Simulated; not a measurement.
# Rb3Sb2P3: a trial structure relaxed, part 3 of 3

The task: take a trial cell of Rb3Sb2P3 to zero force and stress.

DFT PBE, scalar-relativistic, plane waves, PAW. Earlier steps stand in the parts before.

## 5. Relaxation on the finer mesh

The end of the coarse run is made exact in the group found at a tolerance of 0.06 Å and reduced to its primitive cell.

The input, input.yaml:

```yaml
crystal:
  lattice:
    - [6.5560909818, 0.0, 0.0]
    - [0.0, 6.5560909818, 0.0]
    - [0.0, 0.0, 6.5560909818]
  atoms:
    - { symbol: Rb, position: [0.5, 0.0, 0.0] }
    - { symbol: Rb, position: [0.0, 0.5, 0.0] }
    - { symbol: Rb, position: [0.0, 0.0, 0.5] }
    - { symbol: Sb, position: [0.5, 0.5, 0.5] }
    - { symbol: Sb, position: [0.0, 0.0, 0.0] }
    - { symbol: P, position: [0.0, 0.5, 0.5] }
    - { symbol: P, position: [0.5, 0.0, 0.5] }
    - { symbol: P, position: [0.5, 0.5, 0.0] }
basis:
  ecutwfc: 420
kpoints:
  mp_grid: { grid: [6, 6, 6] }
hamiltonian:
  xc: pbe
scf:
  occupations: { method: gaussian, width: 0.1 }
output:
  forces: true
  stress: true
  eigenvalues: true
relax:
  adjacent_minimum: "off"
  f_tol: 0.01
  max_steps: 80
  cell: { stress_tol: 0.05 }
```

Started as:

```console
$ dft run input.yaml --threads 1 --pin off --max-ram 2048MiB --backend cpu --events-out ev --progress --plain --runs-dir out
```

The program printed:

```text
Warning: RAYON_NUM_THREADS=1 ignored (pool sized by the plan → 1); use --threads N
Engine: dft, aarch64-unknown-linux-gnu
Pseudopotentials: kind: paw
Pseudopotential: Rb, paw, valence charge 9, recommended cutoff 420 eV (normal), Rb.paw
Pseudopotential: Sb, paw, valence charge 15, recommended cutoff 420 eV (normal), Sb.paw
Pseudopotential: P, paw, valence charge 5, recommended cutoff 420 eV (normal), P.paw
Functional definition: PBE
  parameter kappa = 0.804
  parameter beta = 0.06672455060314922
  exchange = pbe_x(kappa = kappa, mu = beta*pi^2/3)
  correlation = pbe_c(beta = beta)
Crystal: 8 atoms, lattice volume = 281.796 Å³
Basis set: ecut = 420 eV, 5497 PW (Γ), exchange–correlation on 90×90×90 points (8 copies of the dense FFT grid, shifted against one another)
Bands: 44, of which v1, the nominal top of the filled ones, is band 36 counted from 1 (35 counted from 0)
Symmetry: 48 space group operations
Space group: Pm-3m (ITA 221), of the structure as read, at distance tolerance 6.6e-5 Å
k-points: 20 of 216
Non-local potential: Rb, projectors of the file, l = 0: 3, l = 1: 2, l = 2: 2
Non-local potential: Sb, projectors of the file, l = 0: 2, l = 1: 2, l = 2: 2, l = 3: 2
Non-local potential: P, projectors of the file, l = 0: 2, l = 1: 2, l = 2: 2
PAW form: soft (Blöchl's): semilocal exchange-correlation on the pseudo side does not see the compensation charge
PAW one-centre angular grid: Rb, 110 points (default); XC on 64 Gauss nodes
PAW one-centre angular grid: Sb, 590 points (default); XC on 64 Gauss nodes
PAW one-centre angular grid: P, 110 points (default); XC on 64 Gauss nodes
Initial density: superposition of atomic densities (neutral atoms: chi_scale 0, normalization atom), corrected by the library's trained network
Initial wavefunctions: pseudopotential atomic-orbital guess
Functional: x = pbe(κ = 0.804, μ = 0.2195149727645171), c = pbe(β = 0.06672455060314922)
SCF iter   1: F=—  HF=-25031.622812 eV  |F-HF|=—  |Δ(HF+E_count)|=         —  Δρ=9.89e-3  dr2=1.85e0  ethr=1.77e-3  ⟨swp⟩=11.8  Hψ=4249  notcnv=0
preconditioner: auto → Kerker (q_TF=auto, 2.173 Å⁻¹)  [metal: Δε(μ)=0.014 eV  Ē_g=8.170 eV  σ=0.100 eV  W_gap=0.08  n_scr=56 (ndim 8)  ℏωp=15.0 eV  f_vac=0.000  D(μ)=22.78/eV (n_scr^D=250)]
SCF iter   2: F=—  HF=-25031.530816 eV  |F-HF|=—  |Δ(HF+E_count)|=   9.20e-2  Δρ=3.28e-3  dr2=2.11e-1  ethr=1.77e-3  ⟨swp⟩=1.0  Hψ=1040  notcnv=0
SCF iter   3: F=—  HF=-25031.520687 eV  |F-HF|=—  |Δ(HF+E_count)|=   1.01e-2  Δρ=8.76e-4  dr2=5.76e-3  ethr=2.93e-4  ⟨swp⟩=1.4  Hψ=876  notcnv=0  defer=4
SCF iter   4: F=—  HF=-25031.521716 eV  |F-HF|=—  |Δ(HF+E_count)|=   1.03e-3  Δρ=3.90e-4  dr2=2.11e-3  ethr=8.00e-6  ⟨swp⟩=2.1  Hψ=1161  notcnv=0  defer=3
SCF iter   5: F=—  HF=-25031.521600 eV  |F-HF|=—  |Δ(HF+E_count)|=   1.16e-4  Δρ=1.22e-4  dr2=2.10e-4  ethr=2.94e-6  ⟨swp⟩=1.1  Hψ=861  notcnv=0  defer=3
SCF iter   6: F=—  HF=-25031.521600 eV  |F-HF|=—  |Δ(HF+E_count)|=   3.14e-7  Δρ=4.93e-5  dr2=2.47e-5  ethr=2.92e-7  ⟨swp⟩=2.1  Hψ=1056  notcnv=0  defer=4
SCF iter   7: F=—  HF=-25031.521600 eV  |F-HF|=—  |Δ(HF+E_count)|=   2.81e-7  Δρ=1.26e-5  dr2=7.35e-7  ethr=3.43e-8  ⟨swp⟩=2.1  Hψ=1198  notcnv=0  defer=5
SCF iter   8: F=-25031.521600 eV  HF=-25031.521600 eV  |F-HF|=8.67e-9  |Δ(HF+E_count)|=   1.17e-8  Δρ=4.02e-6  dr2=9.27e-8  ethr=1.39e-10  ⟨swp⟩=13.1  Hψ=4822  notcnv=0
SCF 1 converged in 8 iterations: F = -25031.521600 eV  dr2 = 9.27e-8
relax step   1: F+E_penalty+E_count = -25031.52159997 eV  Δ(F+E_penalty+E_count) = +0.000e0 eV  max|allowed force component| = 3.316e-28 eV/Å  Δτ_max = 0.0000 Å  P = +0.160 GPa  Ω = 281.796 Å³  (8 SCF iters, dr2 threshold 1.00e-7 eV, accepted)
Crystal: 8 atoms, lattice volume = 283.398 Å³
Initial density: handed on by an earlier stage of this run
Initial wavefunctions: those handed on with the density
iter 1 solved again at ethr=2.14e-6 eV; its pass at ethr=3.10e-3 eV (dr2=1.54e-3 eV) is discarded
SCF iter   1: F=—  HF=-25031.522764 eV  |F-HF|=—  |Δ(HF+E_count)|=         —  Δρ=3.06e-4  dr2=1.52e-3  ethr=2.14e-6  ⟨swp⟩=2.5  Hψ=4144  notcnv=0
preconditioner: auto → Kerker (q_TF=auto, 2.171 Å⁻¹)  [metal: Δε(μ)=0.003 eV  Ē_g=8.109 eV  σ=0.100 eV  W_gap=0.02  n_scr=56 (ndim 8)  ℏωp=15.0 eV  f_vac=0.000  D(μ)=24.88/eV (n_scr^D=304)]
SCF iter   2: F=—  HF=-25031.522617 eV  |F-HF|=—  |Δ(HF+E_count)|=   1.47e-4  Δρ=1.65e-4  dr2=4.41e-4  ethr=2.11e-6  ⟨swp⟩=1.0  Hψ=880  notcnv=0
SCF iter   3: F=—  HF=-25031.522553 eV  |F-HF|=—  |Δ(HF+E_count)|=   6.38e-5  Δρ=4.37e-5  dr2=1.61e-5  ethr=6.12e-7  ⟨swp⟩=1.8  Hψ=913  notcnv=0
SCF iter   4: F=—  HF=-25031.522544 eV  |F-HF|=—  |Δ(HF+E_count)|=   9.20e-6  Δρ=1.39e-5  dr2=9.35e-7  ethr=2.24e-8  ⟨swp⟩=3.2  Hψ=1811  notcnv=0
SCF iter   5: F=—  HF=-25031.522544 eV  |F-HF|=—  |Δ(HF+E_count)|=   6.59e-8  Δρ=6.09e-6  dr2=2.01e-7  ethr=1.30e-9  ⟨swp⟩=2.0  Hψ=1501  notcnv=0
SCF iter   6: F=-25031.522544 eV  HF=-25031.522544 eV  |F-HF|=2.63e-9  |Δ(HF+E_count)|=   4.41e-8  Δρ=1.27e-6  dr2=8.21e-9  ethr=8.88e-11  ⟨swp⟩=7.3  Hψ=3790  notcnv=0
SCF 2 converged in 6 iterations: F = -25031.522544 eV  dr2 = 8.21e-9
relax step   2: F+E_penalty+E_count = -25031.52254419 eV  Δ(F+E_penalty+E_count) = -9.442e-4 eV  max|allowed force component| = 7.599e-29 eV/Å  Δτ_max = 0.0000 Å  P = +0.050 GPa  Ω = 283.398 Å³  energy of the carried Pulay correction = -1.002e-4 eV  (6 SCF iters, dr2 threshold 6.39e-8 eV, accepted)
Initial wavefunctions: pseudopotential atomic-orbital guess (no wavefunctions were taken with the density)
iter 1 solved again at ethr=3.78e-7 eV; its pass at ethr=3.10e-3 eV (dr2=2.72e-4 eV) is discarded
SCF iter   1: F=—  HF=-25031.522666 eV  |F-HF|=—  |Δ(HF+E_count)|=         —  Δρ=4.31e-6  dr2=3.35e-8  ethr=3.78e-7  ⟨swp⟩=5.0  Hψ=7176  notcnv=0
eigensolver tolerance schedule: the retry pair's looser diagonalisation over-reported the residual by 8117.07 of it (diagonalisation noise at 90.44 of the residual, at the tolerance the schedule requests for it); recorded, not acted on — ethr = c·dr2/N_el stays at c = 1.0e-1
preconditioner: auto → Kerker (q_TF=auto, 2.171 Å⁻¹)  [metal: Δε(μ)=0.002 eV  Ē_g=8.112 eV  σ=0.100 eV  W_gap=0.01  n_scr=56 (ndim 8)  ℏωp=15.0 eV  f_vac=0.000  D(μ)=24.80/eV (n_scr^D=304)]
SCF iter   2: F=—  HF=-25031.522661 eV  |F-HF|=—  |Δ(HF+E_count)|=   5.56e-6  Δρ=2.19e-6  dr2=6.37e-9  ethr=4.65e-11  ⟨swp⟩=4.2  Hψ=2377  notcnv=0
SCF iter   3: F=—  HF=-25031.522661 eV  |F-HF|=—  |Δ(HF+E_count)|=   2.11e-8  Δρ=1.10e-6  dr2=2.08e-9  ethr=8.84e-12  ⟨swp⟩=1.8  Hψ=994  notcnv=0
SCF iter   4: F=—  HF=-25031.522661 eV  |F-HF|=—  |Δ(HF+E_count)|=   6.28e-9  Δρ=3.03e-7  dr2=2.96e-10  ethr=2.88e-12  ⟨swp⟩=2.4  Hψ=1511  notcnv=0
iter 5 did not close the SCF: its close was put off for the readings that it lacked (scf_convergence_deferred on its scf_iter line)
SCF iter   5: F=-25031.522661 eV  HF=-25031.522661 eV  |F-HF|=0.00e0  |Δ(HF+E_count)|=  3.67e-10  Δρ=1.36e-7  dr2=6.93e-11  ethr=1.00e-12  ⟨swp⟩=1.9  Hψ=952  notcnv=0
SCF iter   6: F=-25031.522661 eV  HF=-25031.522661 eV  |F-HF|=1.46e-11  |Δ(HF+E_count)|=  4.00e-11  Δρ=5.32e-8  dr2=5.54e-12  ethr=1.00e-12  ⟨swp⟩=7.2  Hψ=4133  notcnv=0
SCF 3 converged in 6 iterations: F = -25031.522661 eV  dr2 = 5.54e-12
relax step   3: F+E_penalty+E_count = -25031.52266083 eV  Δ(F+E_penalty+E_count) = -1.166e-4 eV  max|allowed force component| = 6.446e-29 eV/Å  Δτ_max = 0.0000 Å  P = +0.050 GPa  Ω = 283.398 Å³  stress off target by 4.97e-2 GPa  SCF on the basis re-selected at this cell (its energy is not comparable with the rows above)  (6 SCF iters)
basis re-selected at this cell: Δ(F+E_penalty+E_count) = -1.166e-4 eV, ΔP = +0.000 GPa vs the last step (what re-selecting the basis moved, of the pressure what is left beyond the Pulay correction that the steps carried, after the strain that the cell walked since its last selection, with what the two solves' SCF thresholds leave and, on support functions, any second-order correction that the steps lacked; it is no measure of the basis error at this ecutwfc). This SCF's stress stands 4.97e-2 GPa from its target on what of the cell is left free (relax.cell.stress_tol is 5.00e-2 GPa) and its largest allowed force component is 6.45e-29 eV/Å (relax.f_tol is 1.00e-2 eV/Å): within both
SCF converged after 6 iterations
Free energy (F): -25031.522661 eV
Harris-Foulkes:  -25031.522661 eV  (|F-HF|=1.46e-11)
Internal energy: -25031.398646 eV  (E = F + TS)
E sigma→0 (E₀):  -25031.460653 eV
Entropy (-TS):   -0.124015 eV (-15.502 meV/atom)
Fermi energy:    4.236503 eV
--- Per-component energies (eV) ---
  E_band       = -702.925600
  E_kinetic    = 1190.314083
  E_local      = -5835.867913  (includes V_loc(G=0)·N_el)
  E_nonlocal   = 1344.949932
  E_hartree    = 2244.608355
  E_xc         = -843.537263
  E_vxc        = -772.651908  (∫ρ·V_xc dr)
  E_paw        = -18710.599214  (= ΣΔE_a)
  E_vpaw       = -1118.886528  (= ΣTr[D̂ρ^β])
  E_aug_tail   = 0.000004  (compensation charges beyond the density's cutoff)
  E_ewald      = -4421.266629
  E_smearing   = -0.124015  (= −TS)
  E_closure    = -0.000000  (closes the sum)
  Σ components = -25031.522661   (vs F -25031.522661, Δ=0.00e0)
--- Forces (eV/Å), atoms counted from 1 ---
  atom   1  Rb     0.00000000     0.00000000     0.00000000
  atom   2  Rb     0.00000000     0.00000000    -0.00000000
  atom   3  Rb    -0.00000000     0.00000000     0.00000000
  atom   4  Sb     0.00000000    -0.00000000     0.00000000
  atom   5  Sb    -0.00000000     0.00000000    -0.00000000
  atom   6  P     -0.00000000    -0.00000000     0.00000000
  atom   7  P      0.00000000     0.00000000     0.00000000
  atom   8  P      0.00000000     0.00000000     0.00000000
  max |Σ_I F_I| component: 5.08e-29 eV/Å
--- Stress (GPa, compression-positive) ---
        0.049727       0.000000      -0.000000
        0.000000       0.049727      -0.000000
       -0.000000      -0.000000       0.049727
  P = ⅓ Tr σ = 0.0497 GPa (0.497 kbar)
--- Band table (eV; the first three rows and the last of 20) ---
  k-point 0: bands = ["-24.9586", "-24.9586", "-24.9586", "-24.9522", "-24.9522", "-23.9664", "-23.9664", "-23.9501", "-23.9501", "-23.9501", "-21.5869", "-21.5648", "-21.5648", "-6.0295", "-6.0295", "-6.0295", "-5.7649", "-5.7649", "-5.7649", "-5.7450", "-5.7450", "-5.7450", "-5.3956", "-4.1623", "-4.1623", "-3.9535", "-2.8004", "1.8190", "1.8190", "1.8190", "4.1326", "4.1326", "4.1326", "4.4317", "4.4317", "4.4317", "4.9693", "4.9693", "4.9693", "7.5269", "7.5269", "7.5269", "7.8584", "7.8584"]
  k-point 1: bands = ["-24.9586", "-24.9586", "-24.9586", "-24.9522", "-24.9522", "-23.9664", "-23.9661", "-23.9501", "-23.9501", "-23.9501", "-21.5858", "-21.5665", "-21.5648", "-6.0702", "-6.0229", "-6.0229", "-5.8654", "-5.8103", "-5.7678", "-5.7678", "-5.7482", "-5.7482", "-5.2491", "-4.1680", "-4.0819", "-3.8429", "-2.8752", "1.8218", "1.8218", "2.0998", "4.0088", "4.1048", "4.1048", "4.2496", "4.3952", "4.3952", "4.6027", "4.9075", "4.9075", "7.2324", "7.6052", "7.7913", "7.7913", "7.8770"]
  k-point 2: bands = ["-24.9586", "-24.9586", "-24.9586", "-24.9522", "-24.9522", "-23.9664", "-23.9655", "-23.9501", "-23.9501", "-23.9501", "-21.5825", "-21.5706", "-21.5647", "-6.1377", "-6.0232", "-6.0087", "-6.0087", "-5.8915", "-5.7776", "-5.7776", "-5.7516", "-5.7516", "-5.0038", "-4.2440", "-3.9285", "-3.6211", "-2.9864", "1.8275", "1.8275", "2.7380", "3.8126", "3.9161", "4.0310", "4.0310", "4.0578", "4.3566", "4.3566", "4.7955", "4.7955", "6.0045", "7.7715", "7.7715", "7.8270", "8.6595"]
  k-point 19: bands = ["-24.9586", "-24.9586", "-24.9586", "-24.9522", "-24.9522", "-23.9645", "-23.9645", "-23.9501", "-23.9501", "-23.9501", "-21.5739", "-21.5739", "-21.5739", "-6.6281", "-6.1837", "-6.1837", "-6.1837", "-5.8171", "-5.8171", "-5.6694", "-5.6694", "-5.6694", "-4.3715", "-3.7442", "-3.7442", "-3.7442", "-2.8433", "2.6361", "2.6361", "2.6361", "4.0089", "4.0089", "4.0089", "4.0471", "4.0471", "4.0951", "4.0951", "4.0951", "4.3188", "4.3188", "4.3188", "4.4115", "9.7774", "10.1352"]
--- Relaxed structure (2 steps of the walk, 2 accepted, 1 SCFs on fresh bases) ---
  F+E_penalty+E_count = -25031.52266083 eV   max|allowed force component| = 6.446e-29 eV/Å   (the final SCF, on the basis selected at the relaxed cell)
  cell:  # Å, volume = 283.3978 Å³
    - [6.568489135341108, -1.4444474582904269e-34, -1.2839532962581572e-34]
    - [-2.0864241064195054e-34, 6.568489135341108, 0.0]
    - [-3.209883240645393e-35, 0.0, 6.568489135341108]
  atoms:
    - { symbol: Rb, position: [0.49999999999999994, 2.4939163904873725e-35, 2.2950150832705874e-36] }
    - { symbol: Rb, position: [3.840325239339451e-35, 0.49999999999999994, -1.5300100555137283e-37] }
    - { symbol: Rb, position: [1.6830110610650988e-36, 1.6830110610650978e-36, 0.49999999999999994] }
    - { symbol: Sb, position: [0.49999999999999994, 0.49999999999999994, 0.49999999999999994] }
    - { symbol: Sb, position: [2.0043131727229805e-35, -8.109053294222744e-36, -3.825025138784313e-36] }
    - { symbol: P, position: [1.0251067371941965e-35, 0.49999999999999994, 0.49999999999999994] }
    - { symbol: P, position: [0.49999999999999994, 1.025106737194196e-35, 0.49999999999999994] }
    - { symbol: P, position: [0.49999999999999994, 0.49999999999999994, 1.0710070388596075e-36] }
```

Run time: 48 s. Hardware: 1 thread of Arm Neoverse V2, shared host; peak memory 0.56 GiB.

The steps of the relaxation:

| step | E - E(step 1) (eV/cell) | largest force component (eV/Å) | pressure (GPa) | volume (Å³) |
| --- | --- | --- | --- | --- |
| 1 | 0.0000 | 0.0000 | 0.16 | 281.80 |
| 2 | -0.0009 | 0.0000 | 0.05 | 283.40 |
| 3 | -0.0011 | 0.0000 | 0.05 | 283.40 |

Step 1 is the start. Step 3 repeats the geometry before it on a plane-wave basis chosen anew for that cell, so its energy need not be comparable with the rows above.

|  | before | after | change |
| --- | --- | --- | --- |
| a (Å) | 6.556 | 6.568 | +0.2 % |
| b (Å) | 6.556 | 6.568 | +0.2 % |
| c (Å) | 6.556 | 6.568 | +0.2 % |
| volume (Å³/atom) | 35.22 | 35.42 | +0.6 % |
| shortest distance (Å) | 3.278 | 3.284 | +0.2 % |
| space group (0.01 Å) | Pm-3m | Pm-3m | same |

The run keeps the 48 symmetry operations of the start, so it could not have lowered the symmetry.

## 6. What came out

The summary covers parts 1 to 3. Changes of volume or cell count from the first structure of part 1.

| quantity | value |
| --- | --- |
| symmetry at the end (tolerance 0.05 Å) | space group Pm-3m (No. 221) |
| conventional cell | a = 6.568 Å, b = 6.568 Å, c = 6.568 Å, α = 90.00°, β = 90.00°, γ = 90.00° |
| volume | 35.42 Å³/atom |
| energy over the elements, black P | +0.82 eV/atom |
| gap on the mesh | none (metal) |

What this shows: The space group Pm-3m (No. 221) is kept, and the volume per atom shrinks by 38.4 % from the first guess. With a positive formation energy it can't be a ground state. No finished test with a distortion of lower symmetry is shown, so the end may be a saddle point. The runs treat Sb without spin-orbit coupling.
